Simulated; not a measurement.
# Zn2CdSe3: one candidate of a structure search, part 4 of 4

Aim: relax a trial structure of Zn2CdSe3 and see where it ends.

DFT PBE, scalar-relativistic, plane waves, PAW. Earlier steps stand in the parts before.

## Step 5: A run with other settings

Input file input.yaml:

```yaml
crystal:
  lattice:
    - [-2.17678651, 2.17678651, 4.17144608]
    - [2.17678651, -2.17678651, 4.17144608]
    - [2.17678651, 2.17678651, -4.17144608]
  atoms:
    - { symbol: Zn, position: [0.5, 0.0, 0.5] }
    - { symbol: Zn, position: [0.0, 0.5, 0.5] }
    - { symbol: Cd, position: [0.0, 0.0, 0.0] }
    - { symbol: Se, position: [0.7557596223, 0.7557596223, 0.0] }
    - { symbol: Se, position: [0.2442403777, 0.2442403777, 0.0] }
    - { symbol: Se, position: [0.5, 0.5, 0.0] }
basis:
  ecutwfc: 420
kpoints:
  mp_grid: { grid: [10, 10, 10] }
hamiltonian:
  xc: pbe
scf:
  occupations: { method: gaussian, width: 0.1 }
  max_iter: 60
output:
  forces: true
  eigenvalues: true
  stress: true
```

Launch:

```console
$ dft run input.yaml --threads 1 --pin off --max-ram 2560MiB --backend cpu --events-out ev --progress --plain --runs-dir out
```

Log, shortened:

```text
Warning: RAYON_NUM_THREADS=1 ignored (pool sized by the plan → 1); use --threads N
[...]
Pseudopotentials: kind: paw
Pseudopotential: Zn, paw, valence charge 12, recommended cutoff 420 eV (normal), Zn.paw
Pseudopotential: Cd, paw, valence charge 20, recommended cutoff 420 eV (normal), Cd.paw
Pseudopotential: Se, paw, valence charge 16, recommended cutoff 420 eV (normal), Se.paw
Functional definition: PBE
[...]
Crystal: 6 atoms, lattice volume = 79.064 Å³
[...]
  atom   3  Cd    -0.00000000     0.00000000     0.00000000
  atom   4  Se     0.00000000     0.00000000    -5.15788133
  atom   5  Se     0.00000000    -0.00000000     5.15788133
  atom   6  Se     0.00000000     0.00000000    -0.00000000
[...]
--- Stress (GPa, compression-positive) ---
      113.702615      -0.000000      -0.000000
       -0.000000     113.702615       0.000000
        0.000000       0.000000     170.505844
  P = ⅓ Tr σ = 132.6370 GPa (1326.370 kbar)
--- Band table (eV; the first three rows and the last of 102) ---
[...]
```

Wall time 35 s (1 thread of Arm Neoverse V2, shared host); peak memory 0.59 GiB.

## Step 6: A look at that input

The run converged and reported no error. It gives a pressure of 133 GPa and a largest force of 5.2 eV/Å, far from the sound run.

The structure was scaled down until the atoms press into each other. The shortest distance in the input is 2.04 Å, between atoms 3 (Cd) and 4 (Se).

Remedy: use the intended lattice or bond lengths.

```tsv
run	ending	energy change	pressure (GPa)	gap (eV)	force (eV/Å)	cycles	time
step 4	converged	0	0.0	0.00	0.00	-	5.3 min
altered	converged	+2.78 eV/atom	132.6	0.00	5.16	9	35 s
```

Changing the structure moves the energy by +2.78 eV/atom, and the pressure goes from 0.0 to 132.6 GPa and the largest force goes from 0.00 to 5.16 eV/Å.

## Step 7: Results

This closing draws on all 4 parts. Changes of volume or cell count from the first structure of part 1.

```
                              quantity                                                                       value
symmetry at the end (tolerance 0.05 Å)                                                space group I4/mmm (No. 139)
                     conventional cell  a = 5.442 Å, b = 5.442 Å, c = 10.429 Å, α = 90.00°, β = 90.00°, γ = 90.00°
                                volume                                                               25.74 Å³/atom
              energy over the elements                                                               +0.28 eV/atom
                       gap on the mesh                                                                none (metal)
```

In words: The space group I4/mmm (No. 139) is kept, and the volume per atom grows by 6.9 % from the first guess. The formation energy is positive, so the separate elements lie lower. No finished test with a distortion of lower symmetry is shown, so the end may be a saddle point. Spin polarisation is off in the runs that give these values; a magnetic solution could lie lower.
